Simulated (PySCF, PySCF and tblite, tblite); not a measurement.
# C₄H₇Br: conformers and averaged spectra, part 2 of 3

PySCF and tblite. Atoms count from 0. Earlier steps stand in the parts before.

## Step 10: Single-point energy, conformer 1: PBE0/def2-TZVP

The job: settings as JSON, then the geometry in Å.

```
{"job": {"xc": "PBE0", "basis": "def2-TZVP", "kind": "sp"}, "charge": 0, "multiplicity": 1}
C      2.023254     0.083634     0.237322
C      0.903463    -0.445900    -0.255858
C     -0.358732     0.315909    -0.524473
C     -1.484281    -0.169234     0.372633
Br    -3.151431     0.768191     0.019108
H      2.912910    -0.525433     0.416706
H      2.094040     1.150616     0.472029
H      0.875996    -1.520699    -0.476355
H     -0.662364     0.186620    -1.577122
H     -0.197431     1.393291    -0.365523
H     -1.698463    -1.235793     0.222713
H     -1.255763    -0.001889     1.432791
```

What it wrote:

```text
coarse grid: 45360 points
cycle   1  E = -2730.3083581166  dE = -7.246e-01  |g| = 3.856e-01  |ddm| = 2.536e+00
cycle   2  E = -2730.3117198059  dE = -3.362e-03  |g| = 3.297e-01  |ddm| = 5.215e-01
cycle   3  E = -2730.3351745979  dE = -2.345e-02  |g| = 5.536e-02  |ddm| = 2.693e-01
cycle   4  E = -2730.3358952862  dE = -7.207e-04  |g| = 1.664e-02  |ddm| = 5.728e-02
cycle   5  E = -2730.3359350583  dE = -3.977e-05  |g| = 1.050e-02  |ddm| = 1.705e-02
cycle   6  E = -2730.3359645787  dE = -2.952e-05  |g| = 1.025e-03  |ddm| = 8.393e-03
cycle   7  E = -2730.3359647872  dE = -2.085e-07  |g| = 4.377e-04  |ddm| = 1.204e-03
final grid: 95512 points
cycle   8  E = -2730.3359844544  dE =  2.132e-08  |g| = 6.206e-04  |ddm| = 3.196e-03
cycle   9  E = -2730.3359843372  dE =  1.172e-07  |g| = 9.226e-04  |ddm| = 1.036e-03
cycle  10  E = -2730.3359845510  dE = -2.138e-07  |g| = 4.873e-05  |ddm| = 6.108e-04
cycle  11  E = -2730.3359845513  dE = -3.911e-10  |g| = 8.135e-06  |ddm| = 4.179e-05
converged SCF energy = -2730.3359845513
```

It took 7.4 s on 1 thread of Intel Xeon 6975P-C, shared host; peak memory 0.92 GiB.

Key values: HOMO -7.71 eV, LUMO -0.48 eV; dipole 1.99 D.

## Step 11: Shieldings, conformer 2: PBE0/pcSseg-1

The job: settings as JSON, then the geometry in Å.

```
{"job": {"xc": "PBE0", "basis": "pcSseg-1", "kind": "nmr", "pop": false}, "charge": 0, "multiplicity": 1}
C      1.952598    -0.273247    -0.354988
C      0.855287     0.466809    -0.203920
C     -0.292599     0.126028     0.692279
C     -1.628111     0.023963    -0.021568
Br    -1.683501    -1.442806    -1.298299
H      2.758116     0.030631    -1.028115
H      2.083319    -1.215374     0.186812
H      0.757321     1.399149    -0.775558
H     -0.409152     0.920895     1.453872
H     -0.089067    -0.808730     1.238162
H     -2.448762    -0.159581     0.683402
H     -1.854251     0.931577    -0.598107
```

What it wrote:

```text
coarse grid: 45360 points
cycle   1  E = -2729.9519152696  dE = -8.617e-01  |g| = 7.224e-01  |ddm| = 3.025e+00
cycle   2  E = -2729.9582857913  dE = -6.371e-03  |g| = 4.123e-01  |ddm| = 5.577e-01
cycle   3  E = -2729.9803070039  dE = -2.202e-02  |g| = 1.192e-01  |ddm| = 3.655e-01
cycle   4  E = -2729.9835174334  dE = -3.210e-03  |g| = 3.809e-02  |ddm| = 1.169e-01
cycle   5  E = -2729.9838137555  dE = -2.963e-04  |g| = 1.148e-02  |ddm| = 3.489e-02
cycle   6  E = -2729.9838491545  dE = -3.540e-05  |g| = 1.458e-03  |ddm| = 1.128e-02
cycle   7  E = -2729.9838494833  dE = -3.288e-07  |g| = 7.088e-04  |ddm| = 1.652e-03
final grid: 95512 points
cycle   8  E = -2729.9838570628  dE =  9.739e-08  |g| = 1.055e-03  |ddm| = 2.137e-03
cycle   9  E = -2729.9838567668  dE =  2.961e-07  |g| = 1.546e-03  |ddm| = 2.137e-03
cycle  10  E = -2729.9838573217  dE = -5.549e-07  |g| = 6.807e-05  |ddm| = 1.224e-03
cycle  11  E = -2729.9838573226  dE = -9.804e-10  |g| = 1.286e-05  |ddm| = 6.508e-05
converged SCF energy = -2729.9838573226

GIAO shielding tensors (ppm)
atom      isotropic    diamagn.    paramagn.     s11        s22        s33       span
  0 C       56.270     253.465    -197.195    -60.769     75.303    154.277    215.046
  1 C       40.399     255.803    -215.405    -80.439     49.382    152.254    232.692
  2 C      143.211     246.223    -103.012    132.544    144.612    152.478     19.934
  3 C      141.651     245.548    -103.897    110.923    148.058    165.971     55.048
  4 Br    2345.070    3122.500    -777.430   1891.150   2151.060   2992.999   1101.849
  5 H       25.742      28.596      -2.853     22.496     25.005     29.726      7.231
  6 H       25.739      30.335      -4.596     21.724     25.360     30.132      8.408
  7 H       25.501      30.978      -5.477     22.842     25.618     28.044      5.202
  8 H       28.665      29.370      -0.705     23.965     26.783     35.247     11.283
  9 H       29.159      30.574      -1.415     25.745     28.163     33.570      7.825
 10 H       27.814      28.340      -0.526     20.843     27.071     35.527     14.684
 11 H       28.031      28.906      -0.876     21.566     26.810     35.715     14.149
```

It took 9.8 s on 1 thread of Intel Xeon 6975P-C, shared host; peak memory 0.8 GiB.

In short: HOMO -7.55 eV, LUMO 0.02 eV; dipole 2.04 D.

## Step 12: Single-point energy, conformer 2: PBE0/def2-TZVP

The job, as its differences from that of step 11:

```diff
@@ -1,2 +1,2 @@
-{"job": {"xc": "PBE0", "basis": "pcSseg-1", "kind": "nmr", "pop": false}, "charge": 0, "multiplicity": 1}
+{"job": {"xc": "PBE0", "basis": "def2-TZVP", "kind": "sp"}, "charge": 0, "multiplicity": 1}
 C      1.952598    -0.273247    -0.354988
```

What it wrote:

```text
coarse grid: 45360 points
cycle   1  E = -2730.3047823340  dE = -7.176e-01  |g| = 3.931e-01  |ddm| = 2.532e+00
cycle   2  E = -2730.3070818987  dE = -2.300e-03  |g| = 3.442e-01  |ddm| = 5.911e-01
cycle   3  E = -2730.3339898868  dE = -2.691e-02  |g| = 6.030e-02  |ddm| = 3.199e-01
cycle   4  E = -2730.3347402572  dE = -7.504e-04  |g| = 2.108e-02  |ddm| = 5.130e-02
cycle   5  E = -2730.3348168271  dE = -7.657e-05  |g| = 1.073e-02  |ddm| = 2.160e-02
cycle   6  E = -2730.3348475015  dE = -3.067e-05  |g| = 1.371e-03  |ddm| = 8.767e-03
cycle   7  E = -2730.3348478798  dE = -3.784e-07  |g| = 5.862e-04  |ddm| = 1.250e-03
final grid: 95512 points
cycle   8  E = -2730.3348771525  dE =  3.920e-08  |g| = 8.947e-04  |ddm| = 3.903e-03
cycle   9  E = -2730.3348768962  dE =  2.563e-07  |g| = 1.365e-03  |ddm| = 1.517e-03
cycle  10  E = -2730.3348773501  dE = -4.538e-07  |g| = 5.062e-05  |ddm| = 8.914e-04
cycle  11  E = -2730.3348773507  dE = -6.376e-10  |g| = 1.374e-05  |ddm| = 5.240e-05
converged SCF energy = -2730.3348773507
```

Run time: 7.7 s. Hardware: 1 thread of Intel Xeon 6975P-C, shared host; peak memory 0.91 GiB.

In short: HOMO -7.55 eV, LUMO -0.05 eV; dipole 2.07 D.

## Step 13: Shieldings, conformer 3: PBE0/pcSseg-1

The job: settings as JSON, then the geometry in Å.

```
{"job": {"xc": "PBE0", "basis": "pcSseg-1", "kind": "nmr", "pop": false}, "charge": 0, "multiplicity": 1}
C      1.966721    -0.382224     0.345597
C      0.729688     0.011611     0.648530
C     -0.233620     0.619786    -0.321986
C     -1.510508    -0.177955    -0.518007
Br    -2.592745    -0.281529     1.100685
H      2.625391    -0.822091     1.098809
H      2.371013    -0.276086    -0.666379
H      0.359915    -0.113632     1.672759
H      0.246311     0.717256    -1.311328
H     -0.501616     1.640025     0.003846
H     -2.159089     0.280838    -1.274754
H     -1.300262    -1.216684    -0.803799
```

What it wrote:

```text
coarse grid: 45360 points
cycle   1  E = -2729.9536786119  dE = -8.668e-01  |g| = 7.211e-01  |ddm| = 3.027e+00
cycle   2  E = -2729.9607886440  dE = -7.110e-03  |g| = 4.073e-01  |ddm| = 5.098e-01
cycle   3  E = -2729.9815200733  dE = -2.073e-02  |g| = 1.109e-01  |ddm| = 3.382e-01
cycle   4  E = -2729.9843056305  dE = -2.786e-03  |g| = 2.740e-02  |ddm| = 1.079e-01
cycle   5  E = -2729.9844462560  dE = -1.406e-04  |g| = 1.000e-02  |ddm| = 2.503e-02
cycle   6  E = -2729.9844726979  dE = -2.644e-05  |g| = 1.418e-03  |ddm| = 9.838e-03
cycle   7  E = -2729.9844730478  dE = -3.499e-07  |g| = 6.951e-04  |ddm| = 1.501e-03
final grid: 95512 points
cycle   8  E = -2729.9844388815  dE =  1.172e-07  |g| = 1.062e-03  |ddm| = 2.071e-03
cycle   9  E = -2729.9844385359  dE =  3.457e-07  |g| = 1.606e-03  |ddm| = 2.152e-03
cycle  10  E = -2729.9844391479  dE = -6.120e-07  |g| = 9.644e-05  |ddm| = 1.258e-03
cycle  11  E = -2729.9844391500  dE = -2.140e-09  |g| = 1.371e-05  |ddm| = 8.510e-05
cycle  12  E = -2729.9844391501  dE = -6.048e-11  |g| = 4.794e-06  |ddm| = 1.668e-05
converged SCF energy = -2729.9844391501

GIAO shielding tensors (ppm)
atom      isotropic    diamagn.    paramagn.     s11        s22        s33       span
  0 C       60.192     253.763    -193.571    -53.440     80.424    153.592    207.032
  1 C       38.897     256.028    -217.131    -88.748     43.181    162.256    251.003
  2 C      143.327     246.283    -102.956    132.770    145.702    151.509     18.738
  3 C      139.386     245.163    -105.777    109.384    145.734    163.040     53.656
  4 Br    2365.724    3122.344    -756.620   1878.552   2199.604   3019.014   1140.462
  5 H       25.883      28.744      -2.862     22.882     24.696     30.070      7.187
  6 H       25.882      30.545      -4.664     22.322     25.183     30.141      7.819
  7 H       24.712      30.568      -5.857     21.135     22.237     30.763      9.627
  8 H       29.073      30.894      -1.821     24.699     27.617     34.904     10.205
  9 H       28.812      29.278      -0.466     24.883     28.206     33.347      8.464
 10 H       27.732      28.210      -0.478     20.314     27.381     35.502     15.188
 11 H       28.107      28.767      -0.660     21.560     27.324     35.437     13.877
```

It took 9.2 s on 1 thread of Intel Xeon 6975P-C, shared host; peak memory 0.79 GiB.

Key values: HOMO -7.64 eV, LUMO 0.09 eV; dipole 1.94 D.

## Step 14: Single-point energy, conformer 3: PBE0/def2-TZVP

The job, as its differences from that of step 13:

```diff
@@ -1,2 +1,2 @@
-{"job": {"xc": "PBE0", "basis": "pcSseg-1", "kind": "nmr", "pop": false}, "charge": 0, "multiplicity": 1}
+{"job": {"xc": "PBE0", "basis": "def2-TZVP", "kind": "sp"}, "charge": 0, "multiplicity": 1}
 C      1.966721    -0.382224     0.345597
```

What it wrote:

```text
coarse grid: 45360 points
cycle   1  E = -2730.3067882870  dE = -7.229e-01  |g| = 3.884e-01  |ddm| = 2.525e+00
cycle   2  E = -2730.3103558009  dE = -3.568e-03  |g| = 3.323e-01  |ddm| = 5.261e-01
cycle   3  E = -2730.3347807228  dE = -2.442e-02  |g| = 5.401e-02  |ddm| = 2.782e-01
cycle   4  E = -2730.3354370471  dE = -6.563e-04  |g| = 1.490e-02  |ddm| = 4.941e-02
cycle   5  E = -2730.3354670429  dE = -3.000e-05  |g| = 8.819e-03  |ddm| = 1.509e-02
cycle   6  E = -2730.3354877402  dE = -2.070e-05  |g| = 1.335e-03  |ddm| = 7.352e-03
cycle   7  E = -2730.3354881090  dE = -3.688e-07  |g| = 5.781e-04  |ddm| = 1.198e-03
final grid: 95512 points
cycle   8  E = -2730.3354764693  dE =  6.976e-08  |g| = 9.278e-04  |ddm| = 4.278e-03
cycle   9  E = -2730.3354761104  dE =  3.589e-07  |g| = 1.518e-03  |ddm| = 1.594e-03
cycle  10  E = -2730.3354766838  dE = -5.735e-07  |g| = 9.025e-05  |ddm| = 9.641e-04
cycle  11  E = -2730.3354766860  dE = -2.158e-09  |g| = 1.078e-05  |ddm| = 7.199e-05
cycle  12  E = -2730.3354766860  dE = -3.092e-11  |g| = 4.066e-06  |ddm| = 1.321e-05
converged SCF energy = -2730.3354766860
```

Wall time 7.8 s (1 thread of Intel Xeon 6975P-C, shared host); peak memory 0.92 GiB.

In short: HOMO -7.63 eV, LUMO 0.03 eV; dipole 1.96 D.

## Step 15: Shieldings, conformer 4: PBE0/pcSseg-1

The job: settings as JSON, then the geometry in Å.

```
{"job": {"xc": "PBE0", "basis": "pcSseg-1", "kind": "nmr", "pop": false}, "charge": 0, "multiplicity": 1}
C      1.657382     0.693307    -0.020427
C      1.068740    -0.494486    -0.166764
C     -0.398111    -0.764065    -0.314914
C     -1.267507     0.472517    -0.298495
Br    -3.147949     0.024946    -0.495175
H      2.741968     0.774923     0.079026
H      1.094781     1.630181     0.007101
H      1.699899    -1.390964    -0.184593
H     -0.721518    -1.450258     0.487078
H     -0.569150    -1.320318    -1.252947
H     -1.183526     1.021579     0.648700
H     -1.028641     1.154306    -1.125179
```

What it wrote:

```text
coarse grid: 45360 points
cycle   1  E = -2729.9533634084  dE = -8.534e-01  |g| = 7.213e-01  |ddm| = 3.082e+00
cycle   2  E = -2729.9602439448  dE = -6.881e-03  |g| = 4.099e-01  |ddm| = 4.892e-01
cycle   3  E = -2729.9805034582  dE = -2.026e-02  |g| = 1.130e-01  |ddm| = 3.264e-01
cycle   4  E = -2729.9832905695  dE = -2.787e-03  |g| = 2.848e-02  |ddm| = 1.141e-01
cycle   5  E = -2729.9834640606  dE = -1.735e-04  |g| = 1.090e-02  |ddm| = 2.853e-02
cycle   6  E = -2729.9834947863  dE = -3.073e-05  |g| = 8.805e-04  |ddm| = 9.477e-03
cycle   7  E = -2729.9834949033  dE = -1.170e-07  |g| = 5.282e-04  |ddm| = 1.358e-03
final grid: 95512 points
cycle   8  E = -2729.9835172785  dE =  5.299e-08  |g| = 7.521e-04  |ddm| = 1.482e-03
cycle   9  E = -2729.9835170898  dE =  1.887e-07  |g| = 1.130e-03  |ddm| = 1.676e-03
cycle  10  E = -2729.9835174296  dE = -3.398e-07  |g| = 6.314e-05  |ddm| = 1.021e-03
cycle  11  E = -2729.9835174301  dE = -4.970e-10  |g| = 1.085e-05  |ddm| = 5.398e-05
converged SCF energy = -2729.9835174301

GIAO shielding tensors (ppm)
atom      isotropic    diamagn.    paramagn.     s11        s22        s33       span
  0 C       64.778     255.392    -190.614    -48.717     74.429    168.623    217.339
  1 C       38.548     255.050    -216.502    -82.720     44.123    154.242    236.962
  2 C      145.137     247.761    -102.624    130.451    131.308    173.653     43.202
  3 C      145.780     245.436     -99.656    117.043    147.244    173.053     56.010
  4 Br    2343.570    3120.768    -777.198   1904.840   2090.406   3035.464   1130.624
  5 H       25.956      28.679      -2.724     23.720     24.860     29.287      5.567
  6 H       26.257      31.790      -5.533     23.113     24.358     31.301      8.188
  7 H       25.090      30.001      -4.911     22.936     24.813     27.520      4.584
  8 H       28.867      29.685      -0.817     23.835     29.602     33.165      9.330
  9 H       28.871      29.327      -0.456     23.827     29.605     33.180      9.353
 10 H       27.898      29.540      -1.642     20.660     27.871     35.162     14.502
 11 H       27.911      29.241      -1.330     20.694     27.882     35.156     14.461
```

Run time: 9.8 s. Hardware: 1 thread of Intel Xeon 6975P-C, shared host; peak memory 0.82 GiB.

This run: HOMO -7.71 eV, LUMO 0.10 eV; dipole 1.79 D.

## Step 16: Single-point energy, conformer 4: PBE0/def2-TZVP

The job, as its differences from that of step 15:

```diff
@@ -1,2 +1,2 @@
-{"job": {"xc": "PBE0", "basis": "pcSseg-1", "kind": "nmr", "pop": false}, "charge": 0, "multiplicity": 1}
+{"job": {"xc": "PBE0", "basis": "def2-TZVP", "kind": "sp"}, "charge": 0, "multiplicity": 1}
 C      1.657382     0.693307    -0.020427
```

What it wrote:

```text
coarse grid: 45360 points
cycle   1  E = -2730.3070242133  dE = -7.099e-01  |g| = 3.878e-01  |ddm| = 2.550e+00
cycle   2  E = -2730.3106160643  dE = -3.592e-03  |g| = 3.317e-01  |ddm| = 5.045e-01
cycle   3  E = -2730.3342485409  dE = -2.363e-02  |g| = 5.252e-02  |ddm| = 2.581e-01
cycle   4  E = -2730.3349114883  dE = -6.629e-04  |g| = 1.552e-02  |ddm| = 6.111e-02
cycle   5  E = -2730.3349496419  dE = -3.815e-05  |g| = 1.023e-02  |ddm| = 1.755e-02
cycle   6  E = -2730.3349758333  dE = -2.619e-05  |g| = 8.976e-04  |ddm| = 6.480e-03
cycle   7  E = -2730.3349759938  dE = -1.604e-07  |g| = 4.525e-04  |ddm| = 1.663e-03
final grid: 95512 points
cycle   8  E = -2730.3350287098  dE = -1.095e-08  |g| = 6.778e-04  |ddm| = 3.442e-03
cycle   9  E = -2730.3350285659  dE =  1.439e-07  |g| = 1.023e-03  |ddm| = 1.411e-03
cycle  10  E = -2730.3350288174  dE = -2.516e-07  |g| = 5.775e-05  |ddm| = 8.125e-04
cycle  11  E = -2730.3350288182  dE = -7.685e-10  |g| = 1.275e-05  |ddm| = 5.379e-05
converged SCF energy = -2730.3350288182
```

Wall time 7.1 s (1 thread of Intel Xeon 6975P-C, shared host); peak memory 0.92 GiB.

Key values: HOMO -7.69 eV, LUMO 0.05 eV; dipole 1.85 D.

## Step 17: Shieldings, conformer 5: PBE0/pcSseg-1

The job: settings as JSON, then the geometry in Å.

```
{"job": {"xc": "PBE0", "basis": "pcSseg-1", "kind": "nmr", "pop": false}, "charge": 0, "multiplicity": 1}
C      1.687957     0.484248    -0.368315
C      0.960162    -0.397276     0.317655
C     -0.460513    -0.795193     0.055215
C     -1.165953    -0.129237    -1.103606
Br    -1.596989     1.742437    -0.772161
H      2.726980     0.684594    -0.094638
H      1.280845     1.056291    -1.206646
H      1.426952    -0.917045     1.163794
H     -1.055734    -0.660620     0.975822
H     -0.480953    -1.885219    -0.139472
H     -0.560928    -0.145437    -2.019573
H     -2.128139    -0.612300    -1.309764
```

What it wrote:

```text
coarse grid: 45360 points
cycle   1  E = -2729.9509641058  dE = -8.542e-01  |g| = 7.230e-01  |ddm| = 3.056e+00
cycle   2  E = -2729.9576647822  dE = -6.701e-03  |g| = 4.126e-01  |ddm| = 5.478e-01
cycle   3  E = -2729.9794765144  dE = -2.181e-02  |g| = 1.173e-01  |ddm| = 3.566e-01
cycle   4  E = -2729.9825343493  dE = -3.058e-03  |g| = 3.629e-02  |ddm| = 1.144e-01
cycle   5  E = -2729.9828131458  dE = -2.788e-04  |g| = 1.127e-02  |ddm| = 3.303e-02
cycle   6  E = -2729.9828466401  dE = -3.349e-05  |g| = 1.064e-03  |ddm| = 1.033e-02
cycle   7  E = -2729.9828468423  dE = -2.022e-07  |g| = 3.579e-04  |ddm| = 1.241e-03
final grid: 95512 points
cycle   8  E = -2729.9828685180  dE = -3.104e-08  |g| = 3.774e-04  |ddm| = 1.338e-03
cycle   9  E = -2729.9828685175  dE =  5.475e-10  |g| = 3.909e-04  |ddm| = 6.465e-04
cycle  10  E = -2729.9828685398  dE = -2.228e-08  |g| = 3.541e-05  |ddm| = 2.912e-04
cycle  11  E = -2729.9828685400  dE = -2.847e-10  |g| = 7.276e-06  |ddm| = 3.508e-05
converged SCF energy = -2729.9828685400

GIAO shielding tensors (ppm)
atom      isotropic    diamagn.    paramagn.     s11        s22        s33       span
  0 C       61.219     254.787    -193.567    -54.274     68.096    169.836    224.110
  1 C       42.704     254.706    -212.002    -78.896     50.819    156.189    235.085
  2 C      146.974     246.876     -99.902    133.419    146.278    161.226     27.808
  3 C      146.435     245.809     -99.373    114.536    147.946    176.824     62.288
  4 Br    2325.637    3123.016    -797.378   1794.849   2181.021   3001.042   1206.192
  5 H       25.669      28.604      -2.935     23.410     24.868     28.728      5.318
  6 H       25.637      31.117      -5.480     21.658     24.671     30.583      8.925
  7 H       25.284      30.177      -4.893     23.001     25.672     27.179      4.179
  8 H       28.843      29.464      -0.621     24.427     28.294     33.808      9.381
  9 H       28.824      29.035      -0.212     23.600     27.008     35.863     12.263
 10 H       27.776      29.415      -1.639     22.358     26.183     34.786     12.428
 11 H       27.777      28.154      -0.378     20.368     27.003     35.959     15.590
```

Run time: 8.7 s. Hardware: 1 thread of Intel Xeon 6975P-C, shared host; peak memory 0.83 GiB.

This run: HOMO -7.43 eV, LUMO 0.11 eV; dipole 2.11 D.

## Step 18: Single-point energy, conformer 5: PBE0/def2-TZVP

The job, as its differences from that of step 17:

```diff
@@ -1,2 +1,2 @@
-{"job": {"xc": "PBE0", "basis": "pcSseg-1", "kind": "nmr", "pop": false}, "charge": 0, "multiplicity": 1}
+{"job": {"xc": "PBE0", "basis": "def2-TZVP", "kind": "sp"}, "charge": 0, "multiplicity": 1}
 C      1.687957     0.484248    -0.368315
```

What it wrote:

```text
coarse grid: 45360 points
cycle   1  E = -2730.3036022664  dE = -7.100e-01  |g| = 3.928e-01  |ddm| = 2.535e+00
cycle   2  E = -2730.3061513737  dE = -2.549e-03  |g| = 3.433e-01  |ddm| = 5.757e-01
cycle   3  E = -2730.3327739098  dE = -2.662e-02  |g| = 5.793e-02  |ddm| = 3.146e-01
cycle   4  E = -2730.3334835702  dE = -7.097e-04  |g| = 1.977e-02  |ddm| = 5.581e-02
cycle   5  E = -2730.3335502797  dE = -6.671e-05  |g| = 1.078e-02  |ddm| = 1.957e-02
cycle   6  E = -2730.3335803105  dE = -3.003e-05  |g| = 8.493e-04  |ddm| = 7.487e-03
cycle   7  E = -2730.3335804839  dE = -1.734e-07  |g| = 2.327e-04  |ddm| = 1.124e-03
final grid: 95512 points
cycle   8  E = -2730.3336081905  dE = -5.499e-08  |g| = 2.610e-04  |ddm| = 3.530e-03
cycle   9  E = -2730.3336081848  dE =  5.706e-09  |g| = 3.035e-04  |ddm| = 5.510e-04
cycle  10  E = -2730.3336082071  dE = -2.226e-08  |g| = 5.188e-05  |ddm| = 2.681e-04
cycle  11  E = -2730.3336082077  dE = -6.567e-10  |g| = 5.873e-06  |ddm| = 4.201e-05
converged SCF energy = -2730.3336082077
```

Wall time 7.4 s (1 thread of Intel Xeon 6975P-C, shared host); peak memory 0.91 GiB.

Key values: HOMO -7.43 eV, LUMO 0.03 eV; dipole 2.15 D.

(Part 2 of 3 ends here.)
